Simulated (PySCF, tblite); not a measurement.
# C₄H₄BF₃: geometry, infrared bands and NMR shifts

Aim: predict the infrared bands and NMR shifts of C₄H₄BF₃ (`BC(=C)C(F)=C(F)F`).

Computed with tblite 0.8.0 and PySCF 2.14.0, with density-fitted response routines of our own, on a single molecule in the gas phase. Atoms count from 0, in the outputs and in this text.

## (1) Starting geometry

12 atoms, charge 0, multiplicity 1; geometry from: force field or distance geometry start.

Bonds of the start (Å): B0–C1 1.55, C1–C2 1.31, C1–C3 1.46, C3–F4 1.37, C3–C5 1.32, C5–F6 1.37, C5–F7 1.36, B0–H8 1.18, B0–H9 1.20, C2–H10 1.10, C2–H11 1.10.

## (2) Geometry optimisation with GFN2-xTB

The job: settings as JSON, then the geometry in Å.

```
{"job": {"kind": "relax", "xc": "GFN2-xTB", "basis": "xTB"}, "charge": 0, "multiplicity": 1}
B     -0.234400     1.582700    -0.278800
C     -0.514700     0.084900     0.014300
C     -1.764000    -0.310800     0.101500
C      0.555100    -0.888500     0.215000
F      0.232400    -2.189700     0.489900
C      1.839200    -0.588400     0.162800
F      2.755700    -1.588600     0.366300
F      2.308100     0.665100    -0.079900
H      0.595100     1.811000    -1.085500
H     -1.100500     2.407200    -0.198300
H     -2.053800    -1.351200     0.305300
H     -2.617000     0.365500    -0.038600
```

Run with:

```
OMP_NUM_THREADS=1 python probes_run.py task.json out
```

One launch serves the whole session: the jobs run in the order shown.

What it wrote:

```text
step      E/eV     max force
  0    -705.93996    2.709
  1    -706.09628    1.816
  2    -706.20589    0.910
  3    -706.29485    0.586
  4    -706.32210    0.456
  5    -706.33479    0.329
  6    -706.34197    0.298
  7    -706.34733    0.249
  8    -706.34993    0.118
  9    -706.35169    0.147
 10    -706.35369    0.190
 11    -706.35521    0.145
 12    -706.35622    0.086
 13    -706.35712    0.086
 14    -706.35819    0.116
 15    -706.35919    0.111
 16    -706.35995    0.071
 17    -706.36055    0.071
 18    -706.36111    0.079
 19    -706.36158    0.068
 20    -706.36188    0.052
 21    -706.36210    0.047
 22    -706.36236    0.067
 23    -706.36269    0.076
 24    -706.36297    0.047
 25    -706.36314    0.034
 26    -706.36325    0.032
 27    -706.36339    0.051
 28    -706.36356    0.048
 29    -706.36375    0.048
 30    -706.36398    0.050
 31    -706.36433    0.079
 32    -706.36493    0.129
 33    -706.36587    0.157
 34    -706.36701    0.130
 35    -706.36811    0.083
 36    -706.36900    0.098
 37    -706.36988    0.131
 38    -706.37072    0.114
 39    -706.37115    0.049
 40    -706.37132    0.041
 41    -706.37144    0.055
 42    -706.37161    0.057
 43    -706.37213    0.042
 44    -706.37241    0.036
 45    -706.37273    0.044
 46    -706.37296    0.044
 47    -706.37321    0.038
 48    -706.37340    0.030
 49    -706.37354    0.025
 50    -706.37363    0.023
 51    -706.37367    0.016
 52    -706.37369    0.007
```

Step by step: (not every step is listed)

| step | energy from step 0 (eV) | largest force (eV/Å) |
| --- | --- | --- |
| 0 | 0.0000 | 2.7088 |
| 1 | -0.1563 | 1.8159 |
| 2 | -0.2659 | 0.9101 |
| 3 | -0.3549 | 0.5860 |
| 4 | -0.3821 | 0.4559 |
| 5 | -0.3948 | 0.3291 |
| 6 | -0.4020 | 0.2975 |
| 7 | -0.4074 | 0.2493 |
| 8 | -0.4100 | 0.1183 |
| 11 | -0.4153 | 0.1449 |
| 14 | -0.4182 | 0.1157 |
| 17 | -0.4206 | 0.0710 |
| 20 | -0.4219 | 0.0524 |
| 23 | -0.4227 | 0.0762 |
| 26 | -0.4233 | 0.0317 |
| 29 | -0.4238 | 0.0484 |
| 32 | -0.4250 | 0.1295 |
| 35 | -0.4281 | 0.0835 |
| 38 | -0.4308 | 0.1141 |
| 41 | -0.4315 | 0.0549 |
| 44 | -0.4324 | 0.0362 |
| 47 | -0.4332 | 0.0381 |
| 48 | -0.4334 | 0.0296 |
| 49 | -0.4336 | 0.0254 |
| 50 | -0.4337 | 0.0230 |
| 51 | -0.4337 | 0.0161 |
| 52 | -0.4337 | 0.0075 |

Distances of close pairs at the start and the end, largest changes first:

| bond | before (Å) | after (Å) | change (Å) |
| --- | --- | --- | --- |
| C5–F6 | 1.372 | 1.326 | -0.046 |
| C5–F7 | 1.360 | 1.326 | -0.034 |
| B0–H9 | 1.199 | 1.166 | -0.033 |
| C1–C2 | 1.313 | 1.345 | +0.032 |
| C2–H11 | 1.098 | 1.075 | -0.022 |
| C2–H10 | 1.099 | 1.079 | -0.020 |
| C3–F4 | 1.369 | 1.354 | -0.015 |
| C3–C5 | 1.320 | 1.334 | +0.015 |

The final coordinates are the input of the step that follows.

## (3) Infrared spectrum with GFN2-xTB

The job: settings as JSON, then the geometry in Å.

```
{"job": {"kind": "ir", "xc": "GFN2-xTB", "basis": "xTB"}, "charge": 0, "multiplicity": 1}
B     -0.287662     1.557861    -0.517339
C     -0.542388     0.112820    -0.007092
C     -1.796839    -0.317862     0.216310
C      0.539982    -0.864555     0.111058
F      0.192322    -2.172964     0.129341
C      1.841323    -0.602301     0.245098
F      2.792471    -1.517975     0.370456
F      2.364607     0.615255     0.298473
H      0.598726     1.783195    -1.240101
H     -1.044996     2.395881    -0.228252
H     -2.024993    -1.347188     0.447069
H     -2.631354     0.357148     0.148952
```

What it wrote:

```text
mode    cm-1     km/mol
  1      55.4      0.95
  2     112.3      1.93
  3     134.9      0.14
  4     226.0      5.79
  5     265.4      1.57
  6     292.0      6.07
  7     318.9      2.65
  8     377.6      8.07
  9     437.5     16.68
 10     479.9      2.69
 11     506.0      4.49
 12     516.9      4.29
 13     685.1     12.59
 14     704.2      2.19
 15     819.6    145.67
 16     846.2      3.50
 17     918.5     30.77
 18     927.2     27.11
 19    1048.7    160.65
 20    1102.1    141.51
 21    1184.8      4.73
 22    1204.8    249.52
 23    1291.3     72.81
 24    1398.1      6.57
 25    1594.7     16.95
 26    1732.7    159.90
 27    2670.1     67.40
 28    2713.0     84.85
 29    3091.5      3.84
 30    3141.7     10.46
```

The strongest bands and the atoms that carry them (share of the mass-weighted mode):

| cm⁻¹ | km/mol | atoms |
| --- | --- | --- |
| 820 | 145.7 | H8 34 %, H9 32 %, B0 26 % |
| 1049 | 160.7 | C3 30 %, H11 15 %, C5 14 %, F6 14 % |
| 1102 | 141.5 | C3 39 %, F4 20 % |
| 1205 | 249.5 | C5 69 %, F7 15 %, F6 11 % |
| 1291 | 72.8 | C1 48 %, C3 30 % |
| 1733 | 159.9 | C5 54 %, C3 43 % |
| 2670 | 67.4 | H9 52 %, H8 43 % |
| 2713 | 84.8 | H8 49 %, H9 40 %, B0 12 % |

## (4) Shielding tensors: PBE0/pcSseg-1

Same as in step 3 but for these lines:

```diff
@@ -1,2 +1,2 @@
-{"job": {"kind": "ir", "xc": "GFN2-xTB", "basis": "xTB"}, "charge": 0, "multiplicity": 1}
+{"job": {"kind": "nmr", "xc": "PBE0", "basis": "pcSseg-1"}, "charge": 0, "multiplicity": 1}
 B     -0.287662     1.557861    -0.517339
```

Level: GIAO PBE0/pcSseg-1 NMR shielding, non-relativistic, gas phase.

What it wrote:

```text
coarse grid: 11168 points
cycle   1  E = -478.4038768524  dE =  1.165e+00  |g| = 7.571e-01  |ddm| = 3.193e+00
cycle   2  E = -478.2491738877  dE =  1.547e-01  |g| = 1.211e+00  |ddm| = 1.313e+00
cycle   3  E = -478.5063258945  dE = -2.572e-01  |g| = 1.080e-01  |ddm| = 8.846e-01
cycle   4  E = -478.5077068087  dE = -1.381e-03  |g| = 8.163e-02  |ddm| = 1.700e-01
cycle   5  E = -478.5093008123  dE = -1.594e-03  |g| = 1.189e-02  |ddm| = 6.974e-02
cycle   6  E = -478.5093256135  dE = -2.480e-05  |g| = 4.664e-03  |ddm| = 1.292e-02
cycle   7  E = -478.5093309873  dE = -5.374e-06  |g| = 8.689e-04  |ddm| = 5.097e-03
final grid: 112344 points
cycle   8  E = -478.5728064880  dE = -4.130e-05  |g| = 6.528e-03  |ddm| = 3.484e-02
cycle   9  E = -478.5728001681  dE =  6.320e-06  |g| = 9.013e-03  |ddm| = 1.361e-02
cycle  10  E = -478.5728164467  dE = -1.628e-05  |g| = 1.113e-03  |ddm| = 7.528e-03
cycle  11  E = -478.5728166736  dE = -2.269e-07  |g| = 2.951e-04  |ddm| = 1.075e-03
cycle  12  E = -478.5728166899  dE = -1.623e-08  |g| = 1.333e-04  |ddm| = 3.490e-04
cycle  13  E = -478.5728166936  dE = -3.683e-09  |g| = 3.381e-05  |ddm| = 1.243e-04
cycle  14  E = -478.5728166938  dE = -2.673e-10  |g| = 8.857e-06  |ddm| = 3.545e-05
converged SCF energy = -478.5728166938

GIAO shielding tensors (ppm)
atom      isotropic    diamagn.    paramagn.     s11        s22        s33       span
  0 B       25.411     192.833    -167.422    -33.263    -16.227    125.723    158.986
  1 C       35.832     259.293    -223.461    -79.046     18.286    168.256    247.302
  2 C       42.479     252.021    -209.542    -60.719     18.912    169.244    229.963
  3 C       45.542     249.838    -204.297     10.890     41.595     84.139     73.249
  4 F      361.759     472.937    -111.179    305.133    370.464    409.679    104.546
  5 C       17.681     250.103    -232.422    -36.947     34.339     55.651     92.598
  6 F      270.460     469.410    -198.950    254.105    275.615    281.660     27.555
  7 F      286.602     475.221    -188.619    255.553    293.065    311.188     55.635
  8 H       24.454      30.169      -5.715     17.839     25.981     29.543     11.704
  9 H       24.545      30.133      -5.588     18.963     26.634     28.037      9.075
 10 H       24.786      30.330      -5.544     20.588     23.995     29.775      9.187
 11 H       25.376      30.027      -4.650     22.808     25.011     28.310      5.502
```

Wall time 43 s (1 thread of Arm Neoverse N1, shared host); peak memory 0.72 GiB.

The references, computed at this level on geometries of the same kind, shield at (ppm): 1H TMS 31.72, 13C TMS 186.9, 19F CFCl3 170.9, 11B BF3·OEt2 100.1. Their shielding less the atom's gives the shift. The references are single molecules in the gas phase, so shifts against H2O, NH3, PH3, H3PO4 or CFCl3 are not on the usual liquid scales and can be off by tens of ppm. Atoms listed in one row are averaged.

| atoms | environment | σ (ppm) | δ (ppm) | δ scaled to CDCl3 |
| --- | --- | --- | --- | --- |
| C5 | fully substituted alkene carbon | 17.7 | 169.2 | 163.3 |
| C1 | fully substituted alkene carbon | 35.8 | 151.1 | 145.6 |
| C2 | terminal =CH2 carbon | 42.5 | 144.4 | 139.1 |
| C3 | fully substituted alkene carbon | 45.5 | 141.4 | 136.1 |
| H8, H9 | hydrogen on a boron bonded to C | 24.50 | 7.22 | – |
| H10 | hydrogen on a terminal =CH2 carbon | 24.79 | 6.93 | 6.64 |
| H11 | hydrogen on a terminal =CH2 carbon | 25.38 | 6.34 | 6.08 |
| B0 | boron bonded to C, 2 H | 25.4 | 74.7 | – |
| F6 | vinylic fluorine | 270.5 | -99.5 | – |
| F7 | vinylic fluorine | 286.6 | -115.7 | – |
| F4 | vinylic fluorine | 361.8 | -190.8 | – |

The scaled column applies a straight-line fit of computed shieldings to shifts measured in CDCl3, and one for carbons that bear F (root-mean-square error 0.16 ppm for H, 1.9 ppm for C).

The run also stored atomic charges by several schemes (e):

| atoms | Mulliken | IAO | Hirshfeld | ESP fit |
| --- | --- | --- | --- | --- |
| B0 | 0.28 | 0.04 | 0.14 | 0.31 |
| C1 | -0.49 | -0.15 | -0.08 | -0.06 |
| C2 | -0.06 | -0.23 | -0.05 | -0.33 |
| C3 | 0.21 | 0.19 | 0.04 | 0.02 |
| F4 | -0.27 | -0.27 | -0.07 | -0.14 |
| C5 | 0.56 | 0.51 | 0.15 | 0.30 |
| F6 | -0.23 | -0.23 | -0.07 | -0.12 |
| F7 | -0.23 | -0.23 | -0.05 | -0.12 |

Mayer bond orders: B0–C1 0.98, C1–C2 1.85, C1–C3 1.02, C3–F4 0.95, C3–C5 1.70, C5–F6 1.01, C5–F7 1.01.

The fields below are evaluated on a grid from the run's orbitals.

Frontier orbitals at PBE0/pcSseg-1, with the share of their density that lies nearest to each atom:

| orbital | energy (eV) | lies on |
| --- | --- | --- |
| HOMO | -7.14 | C3, C5 about 25 % each; C2 16 %; F4, F6, F7 about 7 % each |
| LUMO | -2.36 | B0 35 %; C2 23 %; C1 9 % |

ELF in a plane through or near 9 of the atoms.

Ten even steps from '0' (0.00) to '9' (1.00):
```
0000000000000000000000000000
0000000000000000000000000000
0000000000000000000000000000
0000000000002652012100000000
0000000000005996379961000000
0000000234203997699994000000
0000003578710872199984000000
0000001377510344178820000000
0000100045300388731000000000
0001576441563642621365100000
0001686762863934766999800000
0001587842513756715999900000
0000268710266303525898500000
0000034202777503998322000000
0000000005888713999400000000
0000000002576501999400000000
0000000000011000342000000000
0000000000000000000000000000
0000000000000000000000000000
0000000000000000000000000000
```
The map spans 11.5 Å across and 9.4 Å up, centred on the molecule. Atoms in the plane (x, y in Å): B0 (0.8, 1.4), C1 (0.5, -0.1), C2 (1.6, -1.0), C3 (-0.8, -0.6), F4 (-0.9, -1.9), C5 (-1.9, 0.0), F6 (-3.2, -0.5), H10 (1.4, -2.0), H11 (2.6, -0.6).

log10 of the density (e/Å³) in the same plane.

Ten even steps from ' ' (-4.0) to '@' (1.3):
```
                                                        
                          ..........                    
                      ..::::::::::::::::..              
                  ....::----======------::..            
            ::----==----==++**++++++++==--::..          
          ::--==++++++==++************++==--::..        
        ..--++++####**++++**##%%%%####++==--::..        
        ::--++**######++++**##@@%%##**++==--::..        
      ::====++**######**++**######**++==----::..        
    ::==++**######%%####**####%%##**++++++==--::        
    ::==**%%@@%%##%%%%%%####%%@@######****++==::..      
    ::==**%%@@%%##**##%%@@######%%%%######**==::..      
    ..--++**####**++**######****##%%####**++==::..      
      ::==++++++++++##%%%%##++**######**++==--..        
        ..::----==++##%%%%##++++**##**++----::          
              ..--++**##****====++++++==::::..          
                ..--========----------::..              
                  ..::::::::......::....                
                                                        
                                                        
```
The map spans 11.5 Å across and 9.4 Å up, centred on the molecule. Atoms in the plane (x, y in Å): B0 (0.8, 1.4), C1 (0.5, -0.1), C2 (1.6, -1.0), C3 (-0.8, -0.6), F4 (-0.9, -1.9), C5 (-1.9, 0.0), F6 (-3.2, -0.5), H10 (1.4, -2.0), H11 (2.6, -0.6).

On the surface of density 0.002 e/bohr³ the electrostatic potential runs from -0.60 V near F4 to 1.45 V near B0.

## (5) Outcome

| quantity | value |
| --- | --- |
| strongest single infrared mode (GFN2-xTB) | 1205 cm⁻¹, 250 km/mol |
| zero-point energy (GFN2-xTB) | 44.0 kcal/mol |
| 13C shifts against TMS (PBE0/pcSseg-1) | 169.2, 151.1, 144.4, 141.4 ppm |
| 1H shifts against TMS (PBE0/pcSseg-1, means over atoms taken as alike) | 7.22, 6.93, 6.34 ppm |
| 11B shifts against BF3·OEt2 (PBE0/pcSseg-1) | 74.7 ppm |
| 19F shifts against CFCl3 (PBE0/pcSseg-1) | -99.5, -115.7, -190.8 ppm |
| surface potential, least and greatest | -0.60 V and 1.45 V |

**Reading.** The optimisation took 52 steps and gained 0.434 eV; among the close pairs (by a distance rule), C5–F6 changed most, from 1.372 to 1.326 Å. No mode is imaginary among the 30: a minimum at this level. The strongest single mode, at 1205 cm⁻¹, moves mainly C5. Unscaled tight-binding wavenumbers are off by several per cent, some by more. Its intensities can rank the bands wrongly. At PBE0/pcSseg-1: Shielding is most anisotropic at C1 (span 247 ppm, paramagnetic term -223 ppm). By nearest atom (PBE0/pcSseg-1), the HOMO sits on C3, C5 about 25 % each; C2 16 % and the LUMO on B0 35 %; C2 23 %.
